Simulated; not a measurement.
Runs of the program on GdO. Symmetry: F-43m, No. 216, cubic system. The conventional cell has a = 5.400 Å, b = 5.400 Å, c = 5.400 Å, α = 90.00°, β = 90.00°, γ = 90.00°. Gd (site symmetry -43m) has 4 O at 2.34 Å as nearest neighbours. O (site symmetry -43m) is surrounded by 4 Gd at 2.34 Å. The cell comes from a database or a generator and needn't be the stable form of this composition.

| task | level | U | cell | k mesh | cutoff (eV) | points for each segment of the path | hubbard projectors | double counting | q mesh | mesh quality | gap on the mesh (eV) | pressure (GPa) | moment (μB) |
| --- | --- | --- | --- | --- | --- | --- | --- | --- | --- | --- | --- | --- | --- |
| band structure | r2SCAN+U | Gd f U = 4 eV | as given | 9 × 9 × 9 | 500 | 14 | ortho-atomic (the default) | fll (the default) | - | not flagged | none | -1.8 | (b) |
| band structure | RPBE | - | as given | 9 × 9 × 9 | 420 | 14 | - | - | - | not flagged | none | 2.1 | 7.65 |
| single point | PBE | - | as given | 3 × 3 × 3 | 420 | - | - | - | - | coarse | none | -2.2 | 7.56 |
| relaxation of cell and atoms | PBEsol+D3(BJ) | - | relaxed | 9 × 9 × 9 | 420 | - | - | - | - | not flagged | none | 0.0 | 7.49 |
| phonons | PBE | - | as given | 8 × 8 × 8 | 420 | 8 | - | - | 2 × 2 × 2 | not flagged | none | - | 7.53 |
| band structure | LDA+U | Gd f U = 5 eV | as given | 9 × 9 × 9 | 420 | 14 | ortho-atomic (the default) | fll (the default) | - | not flagged | none | -7.0 | (a) |

Alike in all rows: potentials or basis built-in PAW; spin collinear, ferromagnetic start; smearing fermi-dirac 0.05 eV.

Problem. Estimate the missing entries.

Solution. (a) 7.84; (b) 7.96.

Caveats: some runs use coarse meshes; spin-orbit coupling is left out, which moves the levels of the heavy elements; a cell with one magnetic atom can't hold antiferromagnetic order, which such compounds often take; the PAW data sets come from PBE, with cores solved anew for the run's functional, which leaves a small shift of forces and pressure (some runs); without U or exact exchange the f levels are misplaced, which can close gaps and shift moments and volumes (some runs); the magnetic or orbital state may not be the lowest (some runs); the plane-wave basis is chosen anew once the cell has moved, so the energies of steps on either side of that aren't comparable (some runs); pairwise dispersion overbinds metals, which lowers pressure and volume (some runs).

A k mesh can miss the band edges, and the runs leave out spin-orbit coupling on Gd.

A gap of «none» marks a metal or a gap under the smearing width.

Wall-clock times: PBE single point (2 atoms), 1.5 s; RPBE band structure (2 atoms), 7.6 s; LDA+U band structure (2 atoms), 13 s; r2SCAN+U band structure (2 atoms), 16 s; PBEsol+D3(BJ) cell relaxation (2 atoms), 43 s; PBE phonon run, 70 s. They ran on 2 threads of Intel Xeon at 2.7 GHz. Launch command: `dft run input.yaml --threads 2 --pin off --max-ram 5632MiB --backend cpu --events-out ev --progress --plain --runs-dir out`. Each time covers all that its run computed. The hosts were shared with other jobs. The program was a development build.
